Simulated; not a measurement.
# AlBO3: what a guessed cell relaxes into, part 2 of 3

Aim: relax a trial structure of AlBO3 and see where it ends.

DFT PBE, scalar-relativistic, plane waves, PAW. The steps go on from the part before.

## Step 3: Rough relaxation on the coarse mesh

File input.yaml:

```yaml
crystal:
  lattice:
    - [8.24572275, 0.0, 0.0]
    - [0.0, 8.24572275, 0.0]
    - [0.0, 0.0, 8.24572275]
  atoms:
    - { symbol: Al, position: [0.875, 0.875, 0.875] }
    - { symbol: Al, position: [0.625, 0.125, 0.375] }
    - { symbol: Al, position: [0.125, 0.375, 0.625] }
    - { symbol: Al, position: [0.375, 0.625, 0.125] }
    - { symbol: B, position: [0.375, 0.375, 0.375] }
    - { symbol: B, position: [0.125, 0.625, 0.875] }
    - { symbol: B, position: [0.625, 0.875, 0.125] }
    - { symbol: B, position: [0.875, 0.125, 0.625] }
    - { symbol: O, position: [0.01351427, 0.73648573, 0.875] }
    - { symbol: O, position: [0.73648573, 0.875, 0.01351427] }
    - { symbol: O, position: [0.875, 0.01351427, 0.73648573] }
    - { symbol: O, position: [0.48648573, 0.26351427, 0.375] }
    - { symbol: O, position: [0.625, 0.98648573, 0.23648573] }
    - { symbol: O, position: [0.76351427, 0.125, 0.51351427] }
    - { symbol: O, position: [0.26351427, 0.375, 0.48648573] }
    - { symbol: O, position: [0.125, 0.51351427, 0.76351427] }
    - { symbol: O, position: [0.98648573, 0.23648573, 0.625] }
    - { symbol: O, position: [0.375, 0.48648573, 0.26351427] }
    - { symbol: O, position: [0.23648573, 0.625, 0.98648573] }
    - { symbol: O, position: [0.51351427, 0.76351427, 0.125] }
basis:
  ecutwfc: 420
kpoints:
  mp_grid: { grid: [2, 2, 2] }
hamiltonian:
  xc: pbe
scf:
  occupations: { method: gaussian, width: 0.1 }
  lower_state_search: "off"
output:
  forces: true
  stress: true
  eigenvalues: true
relax:
  adjacent_minimum: "off"
  f_tol: 0.04
  max_steps: 70
  cell: { stress_tol: 0.4 }
```

Launch:

```console
$ dft run input.yaml --threads 1 --pin off --max-ram 2560MiB --backend cpu --events-out ev --progress --plain --runs-dir out
```

The log of the run:

```text
Warning: RAYON_NUM_THREADS=1 ignored (pool sized by the plan → 1); use --threads N
Engine: dft, aarch64-unknown-linux-gnu
Pseudopotentials: kind: paw
Pseudopotential: Al, paw, valence charge 3, recommended cutoff 420 eV (normal), Al.paw
Pseudopotential: B, paw, valence charge 3, recommended cutoff 420 eV (normal), B.paw
Pseudopotential: O, paw, valence charge 6, recommended cutoff 420 eV (normal), O.paw
Functional definition: PBE
  parameter kappa = 0.804
  parameter beta = 0.06672455060314922
  exchange = pbe_x(kappa = kappa, mu = beta*pi^2/3)
  correlation = pbe_c(beta = beta)
Crystal: 20 atoms, lattice volume = 560.643 Å³
Basis set: ecut = 420 eV, 11019 PW (Γ), exchange–correlation on 120×120×120 points (8 copies of the dense FFT grid, shifted against one another)
Bands: 68, of which v1, the nominal top of the filled ones, is band 48 counted from 1 (47 counted from 0)
Symmetry: 24 space group operations
Space group: P4132 (ITA 213), of the structure as read, at distance tolerance 8.2e-5 Å
k-points: 4 of 8
Non-local potential: Al, projectors of the file, l = 0: 2, l = 1: 2, l = 2: 1
Non-local potential: B, projectors of the file, l = 0: 2, l = 1: 2, l = 2: 1
Non-local potential: O, projectors of the file, l = 0: 2, l = 1: 2, l = 2: 1
PAW form: soft (Blöchl's): semilocal exchange-correlation on the pseudo side does not see the compensation charge
PAW one-centre angular grid: Al, 110 points (default); XC on 64 Gauss nodes
PAW one-centre angular grid: B, 110 points (default); XC on 64 Gauss nodes
PAW one-centre angular grid: O, 110 points (default); XC on 64 Gauss nodes
Initial density: superposition of atomic densities (neutral atoms: chi_scale 0, normalization atom), corrected by the library's trained network
Initial wavefunctions: pseudopotential atomic-orbital guess
Functional: x = pbe(κ = 0.804, μ = 0.2195149727645171), c = pbe(β = 0.06672455060314922)
SCF iter   1: F=—  HF=-9598.908145 eV  |F-HF|=—  |Δ(HF+E_count)|=         —  Δρ=2.78e-3  dr2=3.09e-2  ethr=1.77e-3  ⟨swp⟩=10.0  Hψ=1491  notcnv=0  defer=11
preconditioner: auto → Resta (q_TF=auto, 2.033 Å⁻¹)  ε∞=2.1  [insulator: Δε(μ)=4.207 eV  Ē_g=14.381 eV  σ=0.100 eV  W_gap=1.00  n_scr=80 (ndim 8)  ℏωp=15.4 eV  f_vac=0.541  D(μ)=0.00/eV (n_scr^D=0)  ε∞_Penn≈2.1]
SCF iter   2: F=—  HF=-9598.927649 eV  |F-HF|=—  |Δ(HF+E_count)|=   1.95e-2  Δρ=1.29e-3  dr2=6.12e-3  ethr=3.22e-5  ⟨swp⟩=2.0  Hψ=458  notcnv=0  defer=46
SCF iter   3: F=—  HF=-9598.941326 eV  |F-HF|=—  |Δ(HF+E_count)|=   1.37e-2  Δρ=4.46e-4  dr2=1.24e-3  ethr=6.37e-6  ⟨swp⟩=2.0  Hψ=386  notcnv=0  defer=46
SCF iter   4: F=—  HF=-9598.942455 eV  |F-HF|=—  |Δ(HF+E_count)|=   1.13e-3  Δρ=1.11e-4  dr2=1.43e-4  ethr=1.30e-6  ⟨swp⟩=2.0  Hψ=384  notcnv=0  defer=46
SCF iter   5: F=—  HF=-9598.942448 eV  |F-HF|=—  |Δ(HF+E_count)|=   6.25e-6  Δρ=3.59e-5  dr2=8.78e-6  ethr=1.49e-7  ⟨swp⟩=2.0  Hψ=336  notcnv=0  defer=46
SCF iter   6: F=—  HF=-9598.942625 eV  |F-HF|=—  |Δ(HF+E_count)|=   1.77e-4  Δρ=1.32e-5  dr2=1.07e-6  ethr=9.14e-9  ⟨swp⟩=2.0  Hψ=416  notcnv=0  defer=55
SCF iter   7: F=-9598.942625 eV  HF=-9598.942625 eV  |F-HF|=3.43e-8  |Δ(HF+E_count)|=   7.10e-8  Δρ=1.66e-6  dr2=2.40e-8  ethr=1.04e-10  ⟨swp⟩=17.2  Hψ=1827  notcnv=0
SCF 1 converged in 7 iterations: F = -9598.942625 eV  dr2 = 2.40e-8
relax step   1: F+E_penalty+E_count = -9598.94262532 eV  Δ(F+E_penalty+E_count) = +0.000e0 eV  max|allowed force component| = 1.263e0 eV/Å  Δτ_max = 0.0000 Å  P = +9.847 GPa  Ω = 560.643 Å³  (7 SCF iters, dr2 threshold 1.00e-7 eV, accepted)
Crystal: 20 atoms, lattice volume = 600.148 Å³
Basis set: ecut = 420 eV, 11753 PW (Γ), exchange–correlation on 120×120×120 points (8 copies of the dense FFT grid, shifted against one another)
Initial density: handed on by an earlier stage of this run
Initial wavefunctions: those handed on with the density
iter 1 solved again at ethr=1.11e-3 eV; its pass at ethr=3.10e-3 eV (dr2=1.06e0 eV) is discarded
SCF iter   1: F=—  HF=-9600.969764 eV  |F-HF|=—  |Δ(HF+E_count)|=         —  Δρ=1.22e-2  dr2=1.04e0  ethr=1.11e-3  ⟨swp⟩=1.8  Hψ=1229  notcnv=0
preconditioner: auto → Resta (q_TF=auto, 2.010 Å⁻¹)  ε∞=2.1  [insulator: Δε(μ)=4.096 eV  Ē_g=13.895 eV  σ=0.100 eV  W_gap=1.00  n_scr=80 (ndim 8)  ℏωp=14.9 eV  f_vac=0.561  D(μ)=0.00/eV (n_scr^D=0)  ε∞_Penn≈2.1  vacuum switching on, ρ_ref=1.4e-2 e/Å³]
SCF iter   2: F=—  HF=-9600.660813 eV  |F-HF|=—  |Δ(HF+E_count)|=   3.09e-1  Δρ=4.64e-3  dr2=7.90e-2  ethr=1.09e-3  ⟨swp⟩=3.0  Hψ=564  notcnv=0
SCF iter   3: F=—  HF=-9600.636799 eV  |F-HF|=—  |Δ(HF+E_count)|=   2.40e-2  Δρ=1.49e-3  dr2=1.74e-2  ethr=8.23e-5  ⟨swp⟩=2.0  Hψ=516  notcnv=0
SCF iter   4: F=—  HF=-9600.631482 eV  |F-HF|=—  |Δ(HF+E_count)|=   5.32e-3  Δρ=6.88e-4  dr2=3.37e-3  ethr=1.81e-5  ⟨swp⟩=2.0  Hψ=464  notcnv=0
SCF iter   5: F=—  HF=-9600.630297 eV  |F-HF|=—  |Δ(HF+E_count)|=   1.18e-3  Δρ=1.38e-4  dr2=1.59e-4  ethr=3.51e-6  ⟨swp⟩=3.0  Hψ=512  notcnv=0
SCF iter   6: F=—  HF=-9600.630675 eV  |F-HF|=—  |Δ(HF+E_count)|=   3.78e-4  Δρ=1.45e-5  dr2=1.40e-6  ethr=1.66e-7  ⟨swp⟩=3.0  Hψ=499  notcnv=0
SCF iter   7: F=-9600.630675 eV  HF=-9600.630675 eV  |F-HF|=3.70e-9  |Δ(HF+E_count)|=   6.14e-8  Δρ=1.14e-6  dr2=8.30e-9  ethr=1.46e-9  ⟨swp⟩=11.2  Hψ=1379  notcnv=0
SCF 2 converged in 7 iterations: F = -9600.630675 eV  dr2 = 8.30e-9
relax step   2: F+E_penalty+E_count = -9600.63067482 eV  Δ(F+E_penalty+E_count) = -1.688e0 eV  max|allowed force component| = 3.221e-2 eV/Å  Δτ_max = 0.0127 Å  P = +3.554 GPa  Ω = 600.148 Å³  energy of the carried Pulay correction = -6.160e-2 eV  (7 SCF iters, dr2 threshold 2.00e-6 eV, accepted)
Crystal: 20 atoms, lattice volume = 625.955 Å³
Basis set: ecut = 420 eV, 12197 PW (Γ), exchange–correlation on 120×120×120 points (8 copies of the dense FFT grid, shifted against one another)
iter 1 solved again at ethr=2.87e-4 eV; its pass at ethr=3.10e-3 eV (dr2=2.76e-1 eV) is discarded
SCF iter   1: F=—  HF=-9600.994195 eV  |F-HF|=—  |Δ(HF+E_count)|=         —  Δρ=6.32e-3  dr2=2.71e-1  ethr=2.87e-4  ⟨swp⟩=2.0  Hψ=1226  notcnv=0
preconditioner: auto → Resta (q_TF=auto, 1.996 Å⁻¹)  ε∞=2.1  [insulator: Δε(μ)=4.170 eV  Ē_g=13.799 eV  σ=0.100 eV  W_gap=1.00  n_scr=80 (ndim 8)  ℏωp=14.5 eV  f_vac=0.561  D(μ)=0.00/eV (n_scr^D=0)  ε∞_Penn≈2.1  vacuum switching on, ρ_ref=1.4e-2 e/Å³]
SCF iter   2: F=—  HF=-9600.915269 eV  |F-HF|=—  |Δ(HF+E_count)|=   7.89e-2  Δρ=2.59e-3  dr2=2.68e-2  ethr=2.83e-4  ⟨swp⟩=2.8  Hψ=504  notcnv=0
SCF iter   3: F=—  HF=-9600.906975 eV  |F-HF|=—  |Δ(HF+E_count)|=   8.29e-3  Δρ=8.33e-4  dr2=6.22e-3  ethr=2.79e-5  ⟨swp⟩=2.8  Hψ=527  notcnv=0
SCF iter   4: F=—  HF=-9600.905036 eV  |F-HF|=—  |Δ(HF+E_count)|=   1.94e-3  Δρ=3.90e-4  dr2=1.32e-3  ethr=6.48e-6  ⟨swp⟩=2.0  Hψ=422  notcnv=0
SCF iter   5: F=—  HF=-9600.904939 eV  |F-HF|=—  |Δ(HF+E_count)|=   9.65e-5  Δρ=8.63e-5  dr2=7.20e-5  ethr=1.38e-6  ⟨swp⟩=3.0  Hψ=489  notcnv=0  defer=2
SCF iter   6: F=-9600.904918 eV  HF=-9600.904919 eV  |F-HF|=2.55e-7  |Δ(HF+E_count)|=   2.08e-5  Δρ=9.70e-6  dr2=9.57e-7  ethr=2.08e-9  ⟨swp⟩=12.8  Hψ=1694  notcnv=0
SCF 3 converged in 6 iterations: F = -9600.904918 eV  dr2 = 9.57e-7
relax step   3: F+E_penalty+E_count = -9600.90491836 eV  Δ(F+E_penalty+E_count) = -2.742e-1 eV  max|allowed force component| = 1.583e-2 eV/Å  Δτ_max = 0.0013 Å  P = +0.415 GPa  Ω = 625.955 Å³  energy of the carried Pulay correction = -9.963e-2 eV  (6 SCF iters, dr2 threshold 2.00e-6 eV, accepted)
[... 11 lines left out ...]
relax step   4: F+E_penalty+E_count = -9600.90466581 eV  Δ(F+E_penalty+E_count) = +2.525e-4 eV  max|allowed force component| = 3.239e-3 eV/Å  Δτ_max = 0.0005 Å  P = +0.019 GPa  Ω = 629.572 Å³  energy of the carried Pulay correction = -1.048e-1 eV  (6 SCF iters, dr2 threshold 4.30e-7 eV, accepted)
[... 10 lines left out ...]
relax step   5: F+E_penalty+E_count = -9601.10786849 eV  Δ(F+E_penalty+E_count) = -2.032e-1 eV  max|allowed force component| = 4.448e-3 eV/Å  Δτ_max = 0.0000 Å  P = +0.520 GPa  Ω = 629.572 Å³  stress off target by 5.20e-1 GPa  SCF on the basis re-selected at this cell (its energy is not comparable with the rows above)  (6 SCF iters)
[... 12 lines left out ...]
relax step   6: F+E_penalty+E_count = -9601.10911976 eV  Δ(F+E_penalty+E_count) = -1.251e-3 eV  max|allowed force component| = 2.185e-4 eV/Å  Δτ_max = 0.0005 Å  P = +0.050 GPa  Ω = 634.330 Å³  energy of the carried Pulay correction = -7.180e-3 eV  (6 SCF iters, dr2 threshold 6.75e-7 eV, accepted)
iter 1 solved again at ethr=2.02e-7 eV; its pass at ethr=3.10e-3 eV (dr2=1.94e-4 eV) is discarded
SCF iter   1: F=—  HF=-9601.115604 eV  |F-HF|=—  |Δ(HF+E_count)|=         —  Δρ=6.70e-5  dr2=2.16e-6  ethr=2.02e-7  ⟨swp⟩=3.8  Hψ=2315  notcnv=0
preconditioner: auto → Resta (q_TF=auto, 1.992 Å⁻¹)  ε∞=2.1  [insulator: Δε(μ)=4.280 eV  Ē_g=13.847 eV  σ=0.100 eV  W_gap=1.00  n_scr=80 (ndim 8)  ℏωp=14.4 eV  f_vac=0.554  D(μ)=0.00/eV (n_scr^D=0)  ε∞_Penn≈2.1  vacuum switching on, ρ_ref=1.4e-2 e/Å³]
SCF iter   2: F=—  HF=-9601.116938 eV  |F-HF|=—  |Δ(HF+E_count)|=   1.33e-3  Δρ=3.25e-5  dr2=6.16e-7  ethr=2.25e-9  ⟨swp⟩=2.8  Hψ=474  notcnv=0
SCF iter   3: F=—  HF=-9601.117187 eV  |F-HF|=—  |Δ(HF+E_count)|=   2.49e-4  Δρ=1.19e-5  dr2=7.94e-8  ethr=6.42e-10  ⟨swp⟩=2.0  Hψ=416  notcnv=0
SCF iter   4: F=-9601.117210 eV  HF=-9601.117210 eV  |F-HF|=1.10e-9  |Δ(HF+E_count)|=   2.25e-5  Δρ=5.18e-7  dr2=6.56e-10  ethr=1.33e-11  ⟨swp⟩=11.2  Hψ=1642  notcnv=0
SCF 7 converged in 4 iterations: F = -9601.117210 eV  dr2 = 6.56e-10
relax step   7: F+E_penalty+E_count = -9601.11720952 eV  Δ(F+E_penalty+E_count) = -8.090e-3 eV  max|allowed force component| = 2.771e-4 eV/Å  Δτ_max = 0.0000 Å  P = +0.055 GPa  Ω = 634.330 Å³  stress off target by 5.54e-2 GPa  SCF on the basis re-selected at this cell (its energy is not comparable with the rows above)  (4 SCF iters)
basis re-selected at this cell: Δ(F+E_penalty+E_count) = -8.090e-3 eV, ΔP = +0.006 GPa vs the last step (what re-selecting the basis moved, of the pressure what is left beyond the Pulay correction that the steps carried, after the strain that the cell walked since its last selection, with what the two solves' SCF thresholds leave and, on support functions, any second-order correction that the steps lacked; it is no measure of the basis error at this ecutwfc). This SCF's stress stands 5.54e-2 GPa from its target on what of the cell is left free (relax.cell.stress_tol is 4.00e-1 GPa) and its largest allowed force component is 2.77e-4 eV/Å (relax.f_tol is 4.00e-2 eV/Å): within both
SCF converged after 4 iterations
Free energy (F): -9601.117210 eV
Harris-Foulkes:  -9601.117210 eV  (|F-HF|=1.10e-9)
Internal energy: -9601.117210 eV  (E = F + TS)
E sigma→0 (E₀):  -9601.117210 eV
Fermi energy:    -1.139996 eV
--- Per-component energies (eV) ---
  E_band       = -943.668165
  E_kinetic    = 2413.132105
  E_local      = -11559.977473  (includes V_loc(G=0)·N_el)
  E_nonlocal   = 666.645154
  E_hartree    = 4696.668441
  E_xc         = -1166.210726
  E_vxc        = -1388.038374  (∫ρ·V_xc dr)
  E_paw        = -4094.091378  (= ΣΔE_a)
  E_vpaw       = -468.795883  (= ΣTr[D̂ρ^β])
  E_aug_tail   = 0.030959  (compensation charges beyond the density's cutoff)
  E_ewald      = -557.314291
  E_smearing   = -0.000000  (= −TS)
  E_closure    = 0.000000  (closes the sum)
  Σ components = -9601.117210   (vs F -9601.117210, Δ=0.00e0)
--- Forces (eV/Å), atoms counted from 1 ---
  atom   1  Al     0.00000000     0.00000000     0.00000000
  atom   2  Al     0.00000000    -0.00000000     0.00000000
  atom   3  Al    -0.00000000    -0.00000000     0.00000000
  atom   4  Al     0.00000000     0.00000000    -0.00000000
  atom   5  B     -0.00000000    -0.00000000    -0.00000000
  atom   6  B     -0.00000000     0.00000000    -0.00000000
  atom   7  B      0.00000000     0.00000000    -0.00000000
  atom   8  B     -0.00000000    -0.00000000     0.00000000
  atom   9  O     -0.00027707     0.00027707     0.00000000
  atom  10  O      0.00027707     0.00000000    -0.00027707
  atom  11  O      0.00000000    -0.00027707     0.00027707
  atom  12  O      0.00027707    -0.00027707    -0.00000000
  atom  13  O      0.00000000     0.00027707     0.00027707
  atom  14  O     -0.00027707     0.00000000    -0.00027707
  atom  15  O     -0.00027707     0.00000000     0.00027707
  atom  16  O      0.00000000    -0.00027707    -0.00027707
  atom  17  O      0.00027707     0.00027707    -0.00000000
  atom  18  O     -0.00000000     0.00027707    -0.00027707
  atom  19  O      0.00027707    -0.00000000     0.00027707
  atom  20  O     -0.00027707    -0.00027707     0.00000000
  max |Σ_I F_I| component: 3.79e-19 eV/Å
--- Stress (GPa, compression-positive) ---
        0.055421      -0.000000       0.000000
       -0.000000       0.055421      -0.000000
        0.000000      -0.000000       0.055421
  P = ⅓ Tr σ = 0.0554 GPa (0.554 kbar)
--- Band table (eV) ---
  k-point 0: bands = ["-21.7301", "-21.5190", "-21.5190", "-21.5190", "-20.5477", "-20.5477", "-20.5477", "-20.2492", "-20.2492", "-20.2459", "-20.2459", "-20.2459", "-10.9969", "-10.0922", "-10.0922", "-10.0922", "-9.2306", "-9.2306", "-9.2306", "-8.4142", "-8.4142", "-8.4142", "-8.3050", "-8.3050", "-6.4440", "-6.4440", "-6.4440", "-6.0838", "-5.0857", "-5.0857", "-5.0857", "-4.8596", "-4.8596", "-4.7422", "-4.7422", "-4.7422", "-4.5140", "-4.5140", "-4.5140", "-4.3155", "-4.3155", "-3.8635", "-3.7679", "-3.7679", "-3.7679", "-3.2958", "-3.2958", "-3.2958", "0.9975", "2.7356", "2.7356", "2.7356", "3.0209", "3.0209", "3.0209", "4.1599", "4.3786", "4.3786", "4.3786", "4.7304", "4.7447", "4.7447", "4.7447", "5.0011", "5.0011", "5.0011", "5.4963", "5.6089"]
  k-point 1: bands = ["-21.6575", "-21.6575", "-21.4895", "-21.4895", "-20.5872", "-20.5872", "-20.3545", "-20.3545", "-20.2480", "-20.2480", "-20.2466", "-20.2466", "-10.7283", "-10.7283", "-9.8629", "-9.8629", "-9.4389", "-9.4389", "-8.6466", "-8.6466", "-8.3719", "-8.3719", "-8.3528", "-8.3528", "-6.4912", "-6.4912", "-6.2489", "-6.2489", "-5.1669", "-5.1669", "-4.9079", "-4.9079", "-4.8342", "-4.8342", "-4.6741", "-4.6741", "-4.4376", "-4.4376", "-4.4199", "-4.4199", "-4.2204", "-4.2204", "-3.7063", "-3.7063", "-3.5417", "-3.5417", "-3.2817", "-3.2817", "1.5769", "1.5769", "2.9236", "2.9236", "2.9900", "2.9900", "3.7014", "3.7014", "4.1604", "4.1604", "4.4345", "4.4345", "4.5048", "4.5048", "4.7579", "4.7579", "4.9570", "4.9570", "5.9546", "5.9546"]
  k-point 2: bands = ["-21.6365", "-21.6365", "-21.5189", "-21.5189", "-20.5487", "-20.5487", "-20.3870", "-20.3870", "-20.2476", "-20.2476", "-20.2450", "-20.2450", "-10.6511", "-10.6511", "-10.1044", "-10.1044", "-9.2111", "-9.2111", "-8.6612", "-8.6612", "-8.4078", "-8.4078", "-8.3584", "-8.3584", "-6.4664", "-6.4664", "-6.3120", "-6.3120", "-5.2153", "-5.2153", "-4.8602", "-4.8602", "-4.8097", "-4.8097", "-4.5608", "-4.5608", "-4.5077", "-4.5077", "-4.4075", "-4.4075", "-4.2143", "-4.2143", "-3.8099", "-3.8099", "-3.4789", "-3.4789", "-3.2983", "-3.2983", "1.9013", "1.9013", "2.3126", "2.3126", "3.1740", "3.1740", "3.5866", "3.5866", "4.1392", "4.1392", "4.2390", "4.2390", "4.3742", "4.3742", "4.7614", "4.7614", "5.7707", "5.7707", "5.8040", "5.8040"]
  k-point 3: bands = ["-21.5817", "-21.5817", "-21.5817", "-21.5817", "-20.4644", "-20.4644", "-20.4644", "-20.4644", "-20.2458", "-20.2458", "-20.2458", "-20.2458", "-10.4285", "-10.4285", "-10.4285", "-10.4285", "-8.8821", "-8.8821", "-8.8821", "-8.8821", "-8.3827", "-8.3827", "-8.3827", "-8.3827", "-6.4066", "-6.4066", "-6.4066", "-6.4066", "-5.0768", "-5.0768", "-5.0768", "-5.0768", "-4.6851", "-4.6851", "-4.6851", "-4.6851", "-4.3893", "-4.3893", "-4.3893", "-4.3893", "-4.0451", "-4.0451", "-4.0451", "-4.0451", "-3.3710", "-3.3710", "-3.3710", "-3.3710", "2.2816", "2.2816", "2.2816", "2.2816", "2.9387", "2.9387", "2.9387", "2.9387", "4.2161", "4.2161", "4.2161", "4.2161", "4.6422", "4.6422", "4.6422", "4.6422", "6.3844", "6.3844", "6.3844", "6.3844"]
--- Relaxed structure (5 steps of the walk, 5 accepted, 2 SCFs on fresh bases) ---
  F+E_penalty+E_count = -9601.11720952 eV   max|allowed force component| = 2.771e-4 eV/Å   (the final SCF, on the basis selected at the relaxed cell)
  cell:  # Å, volume = 634.3303 Å³
    - [8.592215484698604, 6.66050772433919e-34, 1.5066389460779314e-33]
    - [-1.5728427879162425e-33, 8.592215484698604, -3.807723994215597e-33]
    - [2.7885860653106867e-34, -3.807723994215597e-33, 8.592215484698604]
  atoms:
    - { symbol: Al, position: [0.875, 0.875, 0.875] }
    - { symbol: Al, position: [0.625, 0.12499999999999999, 0.37500000000000006] }
    - { symbol: Al, position: [0.12499999999999999, 0.37500000000000006, 0.625] }
    - { symbol: Al, position: [0.37500000000000006, 0.625, 0.12499999999999999] }
    - { symbol: B, position: [0.37500000000000006, 0.37500000000000006, 0.37500000000000006] }
    - { symbol: B, position: [0.12499999999999999, 0.625, 0.875] }
    - { symbol: B, position: [0.625, 0.875, 0.12499999999999999] }
    - { symbol: B, position: [0.875, 0.12499999999999999, 0.625] }
    - { symbol: O, position: [0.012617798858111299, 0.7373822011418888, 0.875] }
    - { symbol: O, position: [0.7373822011418888, 0.875, 0.012617798858111299] }
    - { symbol: O, position: [0.875, 0.012617798858111299, 0.7373822011418888] }
    - { symbol: O, position: [0.48738220114188885, 0.2626177988581113, 0.37500000000000006] }
    - { symbol: O, position: [0.625, 0.9873822011418885, 0.23738220114188874] }
    - { symbol: O, position: [0.7626177988581112, 0.12499999999999999, 0.5126177988581112] }
    - { symbol: O, position: [0.2626177988581113, 0.37500000000000006, 0.48738220114188885] }
    - { symbol: O, position: [0.12499999999999999, 0.5126177988581112, 0.7626177988581112] }
    - { symbol: O, position: [0.9873822011418885, 0.23738220114188874, 0.625] }
    - { symbol: O, position: [0.37500000000000006, 0.48738220114188885, 0.2626177988581113] }
    - { symbol: O, position: [0.23738220114188874, 0.625, 0.9873822011418885] }
    - { symbol: O, position: [0.5126177988581112, 0.7626177988581112, 0.12499999999999999] }
```

Run time: 68 s. Hardware: 1 thread of Arm Neoverse V2, shared host; peak memory 0.71 GiB.

Relaxation path:

| step | E - E(step 1) (eV/cell) | largest force component (eV/Å) | pressure (GPa) | volume (Å³) |
| --- | --- | --- | --- | --- |
| 1 | 0.0000 | 1.2635 | 9.85 | 560.64 |
| 2 | -1.6881 | 0.0322 | 3.55 | 600.15 |
| 3 | -1.9623 | 0.0158 | 0.41 | 625.95 |
| 4 | -1.9620 | 0.0032 | 0.02 | 629.57 |
| 5 | -2.1652 | 0.0044 | 0.52 | 629.57 |
| 6 | -2.1665 | 0.0002 | 0.05 | 634.33 |
| 7 | -2.1746 | 0.0003 | 0.06 | 634.33 |

Step 1 is the start. Steps 5, 7 each repeat the geometry before them on a plane-wave basis chosen anew, so the energy can jump there without any move.

|  | before | after | change |
| --- | --- | --- | --- |
| a (Å) | 8.246 | 8.592 | +4.2 % |
| b (Å) | 8.246 | 8.592 | +4.2 % |
| c (Å) | 8.246 | 8.592 | +4.2 % |
| volume (Å³/atom) | 28.03 | 31.72 | +13.1 % |
| shortest distance (Å) | 1.300 | 1.366 | +5.0 % |
| space group (0.01 Å) | P4_132 | P4_132 | same |

The run keeps the 24 symmetry operations of the start, so it could not have lowered the symmetry.

(Part 2 of 3 ends here.)
